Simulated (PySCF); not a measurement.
# GaBSiH5Cl (SMILES [SiH3][B](Cl)[GaH2]) at PBE0/ANO-RCC-MB (sfX2C)

What is the vertical ionisation energy of GaBSiH5Cl at PBE0/ANO-RCC-MB (sfX2C)? The job is set up through a Python script.

Program for the calculation: PySCF 2.14.0.

**1. The molecule**

GaBSiH5Cl has 9 atoms, charge 0, and is taken as a singlet. SMILES: `[SiH3][B](Cl)[GaH2]`. The shape comes from GFN2-xTB, which is rough for such elements, and wasn't checked as a minimum.

Bond lengths: Si1–B2 1.973 Å, B2–Cl3 1.747 Å, B2–Ga4 2.050 Å, Si1–H5 1.470 Å, Si1–H6 1.470 Å, Si1–H7 1.467 Å, Ga4–H8 1.572 Å, Ga4–H9 1.572 Å. Some angles: Si1–B2–Cl3 120.1°, Si1–B2–Ga4 160.6°, Cl3–B2–Ga4 79.3°, B2–Si1–H5 111.3°, B2–Si1–H6 111.1°, B2–Si1–H7 114.4°, B2–Ga4–H8 121.5°, B2–Ga4–H9 121.2°, H5–Si1–H6 106.1°, H5–Si1–H7 106.8°.

**2. A single-point energy at PBE0/ANO-RCC-MB (sfX2C)**

input.py

```python
from pyscf import gto, dft

mol = gto.Mole()
mol.atom = '''
Si   0.332800   1.422160  -1.138500
B    0.017370  -0.122090   0.048840
Cl   1.073330  -1.511960  -0.021420
Ga  -0.824840  -1.312010   1.489560
H   -0.832400   1.685210  -1.994950
H    0.551780   2.650180  -0.361060
H    1.488760   1.274990  -2.030180
H   -1.665690  -2.586290   1.115020
H   -0.141120  -1.500180   2.892690
'''
mol.verbose = 4
mol.spin = 0
mol.max_memory = 1860
mol.basis = 'ano-rcc-mb'
mol.build()

mf = dft.RKS(mol, xc='pbe0')
mf = mf.sfx2c1e()
mf.grids.level = 4
mf.conv_tol = 1e-10
mf.kernel()
if not mf.converged:
    mf = mf.newton().run(mf.mo_coeff, mf.mo_occ)

e_final = mf.e_tot
print('E(%s) = %.9f' % ('PBE0', e_final))
```

Started as:

```
$ OMP_NUM_THREADS=1 python input.py
```

The program printed:

```text
PySCF version 2.14.0

[... 78 lines left out ...]
converged SCF energy = -2722.69878374469
E(PBE0) = -2722.698783745
```

Run time: 17 s. Hardware: 1 thread of Intel Xeon Platinum 8488C (Sapphire Rapids), shared host; peak memory 0.32 GiB.

**3. The doublet cation, same level**

input.py

```python
from pyscf import gto, dft

molecule = gto.M(
    atom='''
Si   0.332800   1.422160  -1.138500
B    0.017370  -0.122090   0.048840
Cl   1.073330  -1.511960  -0.021420
Ga  -0.824840  -1.312010   1.489560
H   -0.832400   1.685210  -1.994950
H    0.551780   2.650180  -0.361060
H    1.488760   1.274990  -2.030180
H   -1.665690  -2.586290   1.115020
H   -0.141120  -1.500180   2.892690
''',
    charge=1,
    verbose=3,
    spin=1,
    max_memory=1860,
    basis='ano-rcc-mb',
)

ks = dft.UKS(molecule, xc='pbe0')
ks = ks.x2c()
ks.grids.level = 4
ks.conv_tol = 1e-10
ks.kernel()
if not ks.converged:
    ks = ks.newton().run(ks.mo_coeff, ks.mo_occ)

energy = ks.e_tot
print('E = %.10f Eh' % energy)
```

Started as:

```
$ OMP_NUM_THREADS=1 python input.py
```

The program printed:

```text
converged SCF energy = -2722.29780362325  <S^2> = 0.75197978  2S+1 = 2.0019788
E = -2722.2978036233 Eh
```

It took 28 s on 1 thread of Intel Xeon Platinum 8488C (Sapphire Rapids), shared host; peak memory 0.33 GiB.

**4. Summary of results**

Level: PBE0/ANO-RCC-MB (sfX2C).

| quantity | value |
| --- | --- |
| singlet GaBSiH5Cl: total energy | -2722.69878 Eh |
| singlet GaBSiH5Cl: dipole moment | 0.97 D |
| singlet GaBSiH5Cl: HOMO energy | -8.67 eV |
| singlet GaBSiH5Cl: LUMO energy | -3.64 eV |
| singlet GaBSiH5Cl: HOMO–LUMO gap | 5.03 eV |
| doublet cation: total energy | -2722.29780 Eh |
| doublet cation: HOMO energy (highest over α and β) | -14.95 eV |
| doublet cation: LUMO energy (lowest over α and β) | -13.08 eV |
| doublet cation: ⟨S²⟩ | 0.752 |
| vertical ionisation energy (to the doublet cation) | 10.911 eV |

Removing an electron at fixed nuclei costs 10.91 eV (252 kcal/mol). −ε(HOMO) before ionisation, 8.67 eV, is 2.24 eV below this ionisation energy. In a minimal basis such a difference can be off by several eV, whatever the method. Mulliken charges (singlet GaBSiH5Cl) run from -0.19 on B2 to +0.23 on Ga4. Mulliken charges (doublet cation) run from -0.11 on B2 to +0.51 on Ga4.
